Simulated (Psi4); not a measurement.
**CAM-B3LYP/def2-SVP (core potential) run of InSiH4F (SMILES [F][InH][SiH3])**

What is the vertical singlet–triplet gap of InSiH4F at CAM-B3LYP/def2-SVP (core potential)? 

Program for the calculation: Psi4 1.11.

2 further runs of the same task are left out: 2 set aside as unsound or not needed. Runs told in other sessions of the task aren't counted.

### 1 Starting point

InSiH4F has 7 atoms, charge 0, and is taken as a singlet. SMILES: `[F][InH][SiH3]`. Geometry: relaxed at PBE0-D4/def2-TZVP.

Bond lengths: F1–In2 1.968 Å, In2–Si3 2.558 Å, In2–H4 1.714 Å, Si3–H5 1.486 Å, Si3–H6 1.486 Å, Si3–H7 1.487 Å. Angles: F1–In2–Si3 109.2°, F1–In2–H4 109.4°, Si3–In2–H4 141.4°, In2–Si3–H5 109.2°, In2–Si3–H6 109.1°, In2–Si3–H7 111.4°, H5–Si3–H6 109.2°, H5–Si3–H7 109.0°, H6–Si3–H7 109.0°.

### 2 A single-point energy at CAM-B3LYP/def2-SVP (core potential)

File input.json:

```json
{
 "schema_name": "qcschema_input",
 "schema_version": 1,
 "molecule": {
  "schema_name": "qcschema_molecule",
  "schema_version": 2,
  "symbols": ["F", "In", "Si", "H", "H", "H", "H"],
  "geometry": [-0.37038632, -4.42195913, 2.45437629, -1.42863295, -2.20134196, -0.33410358, 0.99777539, 1.97117332, -0.05404617, -3.66191128, -3.71501259, -2.12650881, 3.75299608, 1.44734124, -0.2056022, 0.4270781, 3.20497551, 2.40410958, 0.28308097, 3.71482362, -2.13803614],
  "molecular_charge": 0,
  "molecular_multiplicity": 1,
  "fix_symmetry": "c1"
 },
 "driver": "energy",
 "model": {
  "method": "cam-b3lyp",
  "basis": "def2-SVP"
 },
 "keywords": {
  "puream": true,
  "e_convergence": 1e-09,
  "d_convergence": 1e-08,
  "scf_type": "pk",
  "dft_radial_points": 99,
  "dft_spherical_points": 590,
  "scf_properties": ["WIBERG_LOWDIN_INDICES", "MULLIKEN_CHARGES", "MAYER_INDICES"]
 }
}
```

Run with:

```console
$ psi4 --qcschema input.json -n 1 --memory 2200MB
```

stdout (excerpt; [...] marks lines left out):

```text
[...]
    !!!  WARNING: ECP capability is in beta. Please check occupations closely.  !!!
[...]
  Running in c1 symmetry.
[...]
  Nuclear repulsion =  168.681564817999458
[...]
  Multiplicity = 1
[...]
  Nalpha       = 24
  Nbeta        = 24
[...]
    Number of basis functions: 78
[...]
   @RKS iter   1:  -581.53860460493559   -1.40725e+00   6.98259e-03 DIIS/ADIIS
[...]
   @RKS iter  11:  -581.66152690024262   -5.91172e-12   4.31712e-09 DIIS
[...]
    Orbital Energies [Eh]
    ---------------------
    Doubly Occupied:
       1A    -66.198032     2A    -24.666441     3A     -5.370868
       4A     -4.764809     5A     -3.733078     6A     -3.732337
       7A     -3.732333     8A     -3.175744     9A     -3.165010
      10A     -3.164268    11A     -1.127477    12A     -0.858378
      13A     -0.853037    14A     -0.851965    15A     -0.847699
      16A     -0.844021    17A     -0.627267    18A     -0.495650
      19A     -0.427966    20A     -0.426942    21A     -0.409423
      22A     -0.402290    23A     -0.391963    24A     -0.331958
[...]
  @RKS Final Energy:  -581.66152690024262
   => Energetics <=
    Nuclear Repulsion Energy =            168.6815648179994582
    One-Electron Energy =               -1214.5359789247893332
    Two-Electron Energy =                 500.8846593496630248
    DFT Exchange-Correlation Energy =     -36.6917721431158554
    Empirical Dispersion Energy =           0.0000000000000000
    VV10 Nonlocal Energy =                  0.0000000000000000
    Total Energy =                       -581.6615269002426203
[...]
 Multipole Moments:
 ------------------------------------------------------------------------------------
     Multipole            Electronic (a.u.)      Nuclear  (a.u.)        Total (a.u.)
 ------------------------------------------------------------------------------------
 L = 1.  Multiply by 2.5417464519 to convert [e a0] to [Debye]
 Dipole X            :        -22.8681362           22.6537000           -0.2144362
 Dipole Y            :        -25.5609119           26.3961768            0.8352650
 Dipole Z            :        -11.7263005           10.9066176           -0.8196830
 Magnitude           :                                                    1.1897607
[...]
  Mulliken Charges: (a.u.)
   Center  Symbol    Alpha    Beta     Spin     Total
       1     F     4.72587  4.72587  0.00000 -0.45174
       2    IN    10.23534 10.23534  0.00000  0.52932
       3    SI     6.88156  6.88156  0.00000  0.23687
       4     H     0.55025  0.55025  0.00000 -0.10051
       5     H     0.53375  0.53375  0.00000 -0.06750
       6     H     0.53386  0.53386  0.00000 -0.06773
       7     H     0.53936  0.53936  0.00000 -0.07873
   Total alpha = 24.00000, Total beta = 24.00000, Total charge = -0.00000
  Mayer Bond Indices:
[...]
```

The result, in JSON:

```text
{
 "driver": "energy",
 "model": {
  "method": "cam-b3lyp",
  "basis": "def2-SVP"
 },
 "success": true,
 "return_result": -581.6615269002426,
 "properties": {
  "calcinfo_nbasis": 78,
  "calcinfo_nmo": 78,
  "calcinfo_nalpha": 24,
  "calcinfo_nbeta": 24,
  "calcinfo_natom": 7,
  "nuclear_repulsion_energy": 168.68156481799946,
  "return_energy": -581.6615269002426,
  "scf_one_electron_energy": -1214.5359789247893,
  "scf_two_electron_energy": 500.884659349663,
  "scf_xc_energy": -36.691772143115855,
  "scf_dipole_moment": [-0.21443617652109737, 0.835264953178477, -0.8196829813050037],
  "scf_total_energy": -581.6615269002426,
  "scf_iterations": 11
 }
}
```

It took 9.9 s on 1 thread of Intel Xeon 6975P-C (Granite Rapids), shared host; peak memory 0.99 GiB.

### 3 The triplet: energy and forces at UCAM-B3LYP/def2-SVP (core potential)

File job.inp:

```
memory 2200 MB

molecule geom {
  0 3
  F
  In 1 R2
  Si 2 R3 1 A3
  H 2 R4 1 A4 3 D4
  H 3 R5 2 A5 4 D5
  H 3 R6 5 A6 2 D6
  H 3 R7 5 A7 6 D7

  R2 = 1.967703
  R3 = 2.558492
  A3 = 109.21526
  R4 = 1.714032
  A4 = 109.3978
  D4 = -179.99118
  R5 = 1.486283
  A5 = 109.16118
  D5 = -120.91742
  R6 = 1.48646
  A6 = 109.17416
  D6 = 119.22393
  R7 = 1.486801
  A7 = 108.98082
  D7 = 118.89951
  symmetry c1
  no_reorient
  no_com
}

set {
  basis                def2-SVP
  reference            uks
  puream               true
  e_convergence        1e-09
  d_convergence        1e-08
  scf_type             pk
  dft_radial_points    99
  dft_spherical_points 590
  maxiter              100
}

e, wfn = gradient("cam-b3lyp", return_wfn=True)
oeprop(wfn, "DIPOLE", "WIBERG_LOWDIN_INDICES", "MULLIKEN_CHARGES")
```

Run with:

```console
$ psi4 job.inp job.out -n 1
```

job.out (excerpt; [...] marks lines left out):

```text
[...]
    !!!  WARNING: ECP capability is in beta. Please check occupations closely.  !!!
[...]
  Running in c1 symmetry.
[...]
  Nuclear repulsion =  168.681576215732264
[...]
  Multiplicity = 3
[...]
  Nalpha       = 25
  Nbeta        = 23
[...]
    Number of basis functions: 78
[...]
   @UKS iter   1:  -581.39810550655886   -1.21555e+00   6.34787e-03 ADIIS/DIIS
[...]
   @UKS iter  17:  -581.50312589533553   -1.93268e-12   4.43040e-09 DIIS
[...]
   @S^2 Observed:                2.008973381E+00
[...]
  @UKS Final Energy:  -581.50312589533553
   => Energetics <=
    Nuclear Repulsion Energy =            168.6815762157322638
    One-Electron Energy =               -1213.5158416061017306
    Two-Electron Energy =                 499.9658701450445051
    DFT Exchange-Correlation Energy =     -36.6347306500106171
    Empirical Dispersion Energy =           0.0000000000000000
    VV10 Nonlocal Energy =                  0.0000000000000000
    Total Energy =                       -581.5031258953355291
  UHF NO Occupations:
  HONO-2 :   23  A 1.9970722
  HONO-1 :   24  A 1.0000000
[...]
  -Total Gradient:
     Atom            X                  Y                   Z
    ------   -----------------  -----------------  -----------------
       1        0.000005868407     0.006375836028     0.003426961515
       2       -0.000070580139    -0.019028613158     0.008022301844
       3        0.000057784486     0.021409360042    -0.009398620637
       4       -0.000009801992     0.002596708454    -0.009021277383
       5       -0.001425178911    -0.001526931139     0.003384345227
       6        0.001440655822    -0.001433951529     0.003295663234
       7        0.000001434635    -0.008423198561     0.000420550147
[...]
 Multipole Moments:
 ------------------------------------------------------------------------------------
     Multipole            Electronic (a.u.)      Nuclear  (a.u.)        Total (a.u.)
 ------------------------------------------------------------------------------------
 L = 1.  Multiply by 2.5417464519 to convert [e a0] to [Debye]
 Dipole X            :          0.0014024           -0.0020385           -0.0006361
 Dipole Y            :         35.5447137          -36.4363587           -0.8916449
 Dipole Z            :          0.2423856            1.1375037            1.3798893
 Magnitude           :                                                    1.6429016
[...]
```

Wall time 25 s (1 thread of Intel Xeon 6975P-C (Granite Rapids), shared host); peak memory 0.99 GiB.

### 4 What came out

Level: CAM-B3LYP/def2-SVP (core potential).

```
                                        quantity          value
                           singlet: total energy  -581.66153 Eh
                          singlet: dipole moment         3.02 D
                            singlet: HOMO energy       -9.03 eV
                            singlet: LUMO energy       -1.06 eV
                          singlet: HOMO–LUMO gap        7.98 eV
                           triplet: total energy  -581.50313 Eh
                          triplet: dipole moment         4.18 D
     triplet: HOMO energy (highest over α and β)       -4.81 eV
                                   triplet: ⟨S²⟩          2.009
               triplet: largest force on an atom     1.202 eV/Å
vertical energy of the triplet above the singlet       4.310 eV
```

**Reading.** At this shape the triplet lies 4.31 eV (416 kJ/mol) above the singlet. Mulliken charges (singlet) run from -0.45 on F1 to +0.53 on In2. 
